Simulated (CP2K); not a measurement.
**BH2O2F (SMILES OB(O)F) at GFN2-xTB**

Aim: the vertical electron affinity of BH2O2F at GFN2-xTB, from 2 runs. 

The results are computed with CP2K 2026.2.

3 further runs of the same task are left out: 3 that didn't finish.

## (1) Starting point

BH2O2F: 6 atoms, total charge 0, spin state singlet. As SMILES, `OB(O)F`. The coordinates come from a PBE0-D4/def2-TZVP relaxation. This is one conformer, not always the lowest.

Bond lengths: O1–B2 1.360 Å, B2–O3 1.352 Å, B2–F4 1.333 Å, O1–H5 0.960 Å, O3–H6 0.960 Å. Angles: O1–B2–O3 121.6°, O1–B2–F4 120.5°, O3–B2–F4 117.9°, B2–O1–H5 113.1°, B2–O3–H6 112.5°.

## (2) The energy at GFN2-xTB

molecule.inp

```
&GLOBAL
   PROJECT molecule
   RUN_TYPE ENERGY
   PRINT_LEVEL MEDIUM
&END
&FORCE_EVAL
   METHOD Quickstep
   &DFT
      &QS
         METHOD XTB
         EPS_DEFAULT 1.0E-10
         &XTB
            GFN_TYPE TBLITE
            &TBLITE
               METHOD GFN2
            &END
            CHECK_ATOMIC_CHARGES F
         &END
      &END
      &POISSON
         PERIODIC NONE
         POISSON_SOLVER ANALYTIC
      &END
      &SCF
         SCF_GUESS ATOMIC
         EPS_SCF 1.0E-06
         MAX_SCF 150
         ADDED_MOS 2
         &DIAGONALIZATION
            ALGORITHM STANDARD
         &END
         &MIXING
            METHOD DIRECT_P_MIXING
            ALPHA 0.4
         &END
      &END
      &PRINT
         &MOMENTS
            PERIODIC F
            REFERENCE COM
            MAX_MOMENT 1
         &END
         &MO ON
            ENERGIES T
            OCCUPATION_NUMBERS T
            NDIGITS 6
            &EACH
               QS_SCF 0
            &END
            ADD_LAST NUMERIC
         &END
         &HIRSHFELD OFF
         &END
      &END
   &END
   &SUBSYS
      &CELL
         ABC 18.5 18.3 18
         PERIODIC NONE
      &END
      &COORD
         O     -0.477500     0.971000    -0.208400
         B     -0.023800    -0.307500    -0.106500
         O      0.989400    -0.635200     0.726100
         F     -0.573100    -1.280600    -0.833200
         H     -1.198900     1.066100    -0.834300
         H      1.326000     0.122200     1.210000
      &END
      &TOPOLOGY
         &CENTER_COORDINATES
         &END
      &END
   &END
&END
```

Run with:

```sh
$ OMP_NUM_THREADS=1 cp2k.psmp -i molecule.inp > molecule.out 2>&1
```

The log of the run:

```text
CP2K| version string:                                       CP2K version 2026.2
 CP2K| Input file name                                              molecule.inp

 GLOBAL| Basis set file name                                           BASIS_SET
 GLOBAL| Potential file name                                           POTENTIAL
 GLOBAL| Coordinate file name                                      __STD_INPUT__
 GLOBAL| Method name                                                        CP2K
 GLOBAL| Project name                                                   molecule
 GLOBAL| Run type                                                         ENERGY
 GLOBAL| FFT library                                                       FFTW3
 GLOBAL| Diagonalization library                                       ScaLAPACK
 GLOBAL| Global print level                                               MEDIUM
 GLOBAL| Total number of message passing processes                             1
 GLOBAL| Number of threads for this process                                    1
 GLOBAL| CPU model name                                                  UNKNOWN

 CELL| Volume [angstrom^3]:                                          6093.900000
 CELL| Vector a [angstrom]:      18.500     0.000     0.000   |a| =    18.500000
 CELL| Vector b [angstrom]:       0.000    18.300     0.000   |b| =    18.300000
 CELL| Vector c [angstrom]:       0.000     0.000    18.000   |c| =    18.000000
 CELL| Angle (b,c), alpha [degree]:                                    90.000000
 CELL| Angle (a,c), beta  [degree]:                                    90.000000
 CELL| Angle (a,b), gamma [degree]:                                    90.000000
 CELL| Numerically orthorhombic:                                             YES
 CELL| Periodicity                                                          NONE

 GENERATE|  Preliminary Number of Bonds generated:                             0
 GENERATE|  Achieved consistency in connectivity generation.

                  #####   #####        #     #   #     #       #
                 #     # #     #      #    ##### #     #   # #####  ####
                 #     # #           #       #   ###   #       #   #    #
                 #     #  #####     #        #   #  #  #   #   #   ######
                 #   # #       #   #         #   #   # #   #   #   #
                 #    #  #     #  #          #   #  #  # # #   #    #   #
                  #### #  #####  #           #   ###   ##  #   #     ###

                                   GFN2-xTB
                                 Version 0.0
                            Johann V. Pototschnig

 xTB| Parameter file                                             xTB1_parameters
 xTB| Basis expansion STO-NG                                                   6
 xTB| Basis expansion STO-NG for Hydrogen                                      4
 xTB| Repulsive pair potential accuracy                               0.1000E-09
 xTB| Repulsive enhancement factor                                      0.000000
 xTB| Halogen interaction potential                                            T
 xTB| Halogen interaction potential cutoff radius                         20.000
 xTB| Nonbonded interactions                                                   F
 xTB| vdW potential type:                                              DFTD3(BJ)
 xTB| D3 Dispersion: Parameter                                         dftd3.dat
 xTB| Huckel constants ks kp kd                        1.850     2.250     2.000
 xTB| Huckel constants ksp k2sh                                  2.080     2.850
 xTB| Mataga-Nishimoto exponent                                            2.000
 xTB| Repulsion potential exponent                                         1.500
 xTB| Coordination number scaling kcn(s) kcn(p) kc     0.006    -0.003    -0.005
 xTB| Electronegativity scaling                                           -0.007
 xTB| Halogen potential scaling kxr kx2                          1.300     0.440
 xTB| SCC mixer:                                                       AUTO
 xTB| tblite accuracy:                                                 1.000E+00
 xTB| tblite SCC mixer damping:                                            0.400
 xTB| tblite SCC mixer iterations:                                           250
 xTB| tblite SCC mixer memory:                                               250
 xTB| tblite SCC mixer solver:                                         GVD
 xTB| tblite SCC mixer omega0:                                         1.000E-02
 xTB| tblite SCC mixer min weight:                                     1.000E+00
 xTB| tblite SCC mixer max weight:                                     1.000E+05
 xTB| tblite SCC mixer weight factor:                                  1.000E-02

 ATOMIC KIND INFORMATION

  1. Atomic kind: O                                     Number of atoms:       2

     Orbital Basis Set                                                 O _STO-4G

       Number of orbital shell sets:                                           2
       Number of orbital shells:                                               2
       Number of primitive Cartesian functions:                                8
       Number of Cartesian basis functions:                                    4
       Number of spherical basis functions:                                    4
       Norm type:                                                              3

     AE Potential information for                                         Oxygen
       Gaussian exponent of the core charge distribution:               3.753049
       Electronic configuration (s p d ...):                       2   4   0   0

  2. Atomic kind: B                                     Number of atoms:       1

     Orbital Basis Set                                                 B _STO-4G

       Number of orbital shell sets:                                           2
       Number of orbital shells:                                               2
       Number of primitive Cartesian functions:                                8
       Number of Cartesian basis functions:                                    4
       Number of spherical basis functions:                                    4
       Norm type:                                                              3

     AE Potential information for                                          Boron
       Gaussian exponent of the core charge distribution:               2.974420
       Electronic configuration (s p d ...):                       2   1   0   0

  3. Atomic kind: F                                     Number of atoms:       1

     Orbital Basis Set                                                 F _STO-4G

       Number of orbital shell sets:                                           2
       Number of orbital shells:                                               2
       Number of primitive Cartesian functions:                                8
       Number of Cartesian basis functions:                                    4
       Number of spherical basis functions:                                    4
       Norm type:                                                              3

     AE Potential information for                                       Fluorine
       Gaussian exponent of the core charge distribution:               3.858025
       Electronic configuration (s p d ...):                       2   5   0   0

  4. Atomic kind: H                                     Number of atoms:       2

     Orbital Basis Set                                                 H _STO-3G

       Number of orbital shell sets:                                           1
       Number of orbital shells:                                               1
       Number of primitive Cartesian functions:                                3
       Number of Cartesian basis functions:                                    1
       Number of spherical basis functions:                                    1
       Norm type:                                                              3

     AE Potential information for                                       Hydrogen
       Gaussian exponent of the core charge distribution:              12.500000
       Electronic configuration (s p d ...):                       1   0   0   0

 MOLECULE KIND INFORMATION

 All atoms are their own molecule, skipping detailed information

 TOTAL NUMBERS AND MAXIMUM NUMBERS

  Total number of            - Atomic kinds:                                   4
                             - Atoms:                                          6
                             - Shell sets:                                    10
                             - Shells:                                        10
                             - Primitive Cartesian functions:                 38
                             - Cartesian basis functions:                     18
                             - Spherical basis functions:                     18

  Maximum angular momentum of the orbital basis functions:                     1

 MODULE QUICKSTEP: ATOMIC COORDINATES IN ANGSTROM

   Atom Kind Element         X             Y             Z       Z(eff)     Mass
      1    1 O     8      8.708950     10.228250      8.603750   6.0000  15.9994
      2    2 B     5      9.162650      8.949750      8.705650   3.0000  10.8110
      3    1 O     8     10.175850      8.622050      9.538250   6.0000  15.9994
      4    3 F     9      8.613350      7.976650      7.978950   7.0000  18.9984
      5    4 H     1      7.987550     10.323350      7.977850   1.0000   1.0079
      6    4 H     1     10.512450      9.379450     10.022150   1.0000   1.0079

 SCF PARAMETERS         Density guess:                                    ATOMIC
                        --------------------------------------------------------
                        max_scf:                                             150
                        max_scf_history:                                       0
                        max_diis:                                              4
                        --------------------------------------------------------
                        eps_scf:                                        1.00E-06
                        eps_scf_history:                                0.00E+00
                        eps_diis:                                       1.00E-01
                        eps_eigval:                                     1.00E-05
                        --------------------------------------------------------
                        level_shift [a.u.]:                             0.000000
                        added MOs                                         6    0
                        --------------------------------------------------------
                        Mixing method:                           DIRECT_P_MIXING
                        --------------------------------------------------------
                        Smear method:                                FERMI_DIRAC
                        Electronic temperature [K]:                        300.0
                        Electronic temperature [a.u.]:                  9.50E-04
                        Accuracy threshold:                             1.00E-06
                        --------------------------------------------------------
                        No outer SCF

 PW_GRID| Information for grid number                                          1
 PW_GRID| Cutoff [a.u.]                                                      1.0
 PW_GRID| spherical cutoff:                                                   NO
 PW_GRID|   Bounds   1             -7       7                Points:          15
 PW_GRID|   Bounds   2             -7       7                Points:          15
 PW_GRID|   Bounds   3             -7       7                Points:          15
 PW_GRID| Volume element (a.u.^3)   12.18         Volume (a.u.^3)     41123.6761
 PW_GRID| Grid span                                                    FULLSPACE

 POISSON| Solver                                                        ANALYTIC
 POISSON| Periodicity                                                       NONE

 Extrapolation method: initial_guess

 Number of electrons:                                                         24
 Number of occupied orbitals:                                                 12
 Number of molecular orbitals:                                                18

 Number of orbital functions:                                                 18
 Number of independent orbital functions:                                     18

 SCF WAVEFUNCTION OPTIMIZATION

  Step     Update method      Time    Convergence         Total energy    Change
  ------------------------------------------------------------------------------
     1 TBLite/Diag 0.40E+00    0.0     1.16016522       -13.5987684592 -1.36E+01
     2 TBLite/Diag 0.40E+00    0.0     1.10720174       -15.0167927310 -1.42E+00
     3 TBLite/Diag 0.40E+00    0.0     0.19208958       -15.2461572496 -2.29E-01
     4 TBLite/Diag 0.40E+00    0.0     0.00726334       -15.2491395665 -2.98E-03
     5 TBLite/Diag 0.40E+00    0.0     0.03030519       -15.2555012513 -6.36E-03
     6 TBLite/Diag 0.40E+00    0.0     0.00866768       -15.2558938175 -3.93E-04
     7 TBLite/Diag 0.40E+00    0.0     0.00079250       -15.2558908756  2.94E-06
     8 TBLite/Diag 0.40E+00    0.0     0.00140298       -15.2558966038 -5.73E-06
     9 TBLite/Diag 0.40E+00    0.0     0.00010471       -15.2558967348 -1.31E-07
    10 TBLite/Diag 0.40E+00    0.0     0.00006868       -15.2558967682 -3.34E-08
    11 TBLite/Diag 0.40E+00    0.0     0.00003957       -15.2558967680  2.42E-10
    12 TBLite/Diag 0.40E+00    0.0     0.00002396       -15.2558967697 -1.73E-09
    13 TBLite/Diag 0.40E+00    0.0     0.00000255       -15.2558967698 -6.92E-11
    14 TBLite/Diag 0.40E+00    0.0     0.00000183       -15.2558967698 -1.47E-11
    15 TBLite/Diag 0.40E+00    0.0     0.00000004       -15.2558967698 -1.60E-14

  *** SCF run converged in    15 steps ***

  Core Hamiltonian energy:                                    -15.41900803046282
  Repulsive potential energy:                                   0.07467088749793
  Electrostatic energy:                                         0.09011516112246
  Self-consistent dispersion energy:                           -0.00167492831775
  Non-self consistent dispersion energy:                        0.00000014036486
  Correction for halogen bonding:                               0.00000000000000
  Electronic entropic energy:                                  -0.00000000000000
  Fermi energy:                                                -0.19477962791628

  Total energy:                                               -15.25589676979530
  Total energy (extrapolated to T->0):                        -15.25589676979530

 MULLIKEN POPULATION ANALYSIS

  # Atom   Element   Kind        Atomic population                    Net charge
       1     O          1                 6.483479                     -0.483479
       3     O          1                 6.452452                     -0.452452
       2     B          2                 2.414806                      0.585194
       4     F          3                 7.305107                     -0.305107
       5     H          4                 0.674436                      0.325564
       6     H          4                 0.669719                      0.330281
 # Total charge                          24.000000                     -0.000000

 TB_DIPOLE| Dipole type                                             non-periodic
 TB_DIPOLE| Ref. Point [Bohr]      17.27616931      16.86942233      16.40623028
 TB_DIPOLE| Moment [a.u.]          -0.01555463       0.78642202       0.17413089
 TB_DIPOLE| Moment [Debye]         -0.03953591       1.99888520       0.44259653
 TB_DIPOLE| Derivative [a.u.]       0.00000000       0.00000000       0.00000000

 MO| EIGENVALUES AND OCCUPATION NUMBERS
 MO|
 MO|  Index      Eigenvalue [a.u.]        Eigenvalue [eV]             Occupation
 MO|      1              -0.811200             -22.073871               2.000000
 MO|      2              -0.715902             -19.480679               2.000000
 MO|      3              -0.709840             -19.315723               2.000000
 MO|      4              -0.616535             -16.776768               2.000000
 MO|      5              -0.602665             -16.399351               2.000000
 MO|      6              -0.556835             -15.152246               2.000000
 MO|      7              -0.549033             -14.939953               2.000000
 MO|      8              -0.516015             -14.041489               2.000000
 MO|      9              -0.511771             -13.926007               2.000000
 MO|     10              -0.495465             -13.482293               2.000000
 MO|     11              -0.486314             -13.233269               2.000000
 MO|     12              -0.481729             -13.108514               2.000000
 MO|     13              -0.161854              -4.404260               0.000000
 MO|     14               0.064311               1.749985               0.000000
 MO|     15               0.121124               3.295951               0.000000
 MO|     16               0.311165               8.467221               0.000000
 MO|     17               0.479836              13.057012               0.000000
 MO|     18               0.532052              14.477873               0.000000
 MO| Sum:                                                              24.000000
 MO| E(Fermi):           -0.194780 a.u.         -5.300223 eV
 MO| Band gap:            0.319875 a.u.          8.704254 eV

 ENERGY| Total FORCE_EVAL ( QS ) energy [hartree]            -15.255896769795305

 MEMORY| Estimated peak process memory [MiB]                                 139

 -------------------------------------------------------------------------------
 ----                             MULTIGRID INFO                            ----
 -------------------------------------------------------------------------------
 total grid count     :           756              cutoff [a.u.]            1.00

 -------------------------------------------------------------------------------
 -                                                                             -
 -                                T I M I N G                                  -
 -                                                                             -
 -------------------------------------------------------------------------------
 SUBROUTINE                       CALLS  ASD         SELF TIME        TOTAL TIME
                                MAXIMUM       AVERAGE  MAXIMUM  AVERAGE  MAXIMUM
 CP2K                                 1  1.0    0.002    0.002    0.024    0.024
 qs_energies                          1  2.0    0.000    0.000    0.019    0.019
 scf_env_do_scf                       1  3.0    0.000    0.000    0.016    0.016
 scf_env_do_scf_inner_loop           15  4.0    0.002    0.002    0.016    0.016
 qs_scf_new_mos                      15  5.0    0.000    0.000    0.011    0.011
 calculate_dm_sparse                 16  6.0    0.000    0.000    0.007    0.007
 cp_dbcsr_plus_fm_fm_t               16  7.0    0.000    0.000    0.007    0.007
 dbcsr_multiply_generic              16  8.0    0.000    0.000    0.005    0.005
 qs_init_subsys                       1  2.0    0.001    0.001    0.003    0.003
 make_m2s                            32  9.0    0.000    0.000    0.003    0.003
 copy_dbcsr_to_fm                    31  6.4    0.000    0.000    0.002    0.002
 qs_ks_update_qs_env                 15  5.0    0.000    0.000    0.002    0.002
 qs_diis_b_step                      14  6.0    0.000    0.000    0.002    0.002
 dbcsr_complete_redistribute         63  8.2    0.001    0.001    0.002    0.002
 rebuild_ks_matrix                   15  6.0    0.000    0.000    0.002    0.002
 -------------------------------------------------------------------------------

 -------------------------------------------------------------------------------
```

Run time: 0.22 s. Hardware: 1 thread of Arm Neoverse V2, shared host.

(Continued in part 2 of 2.)
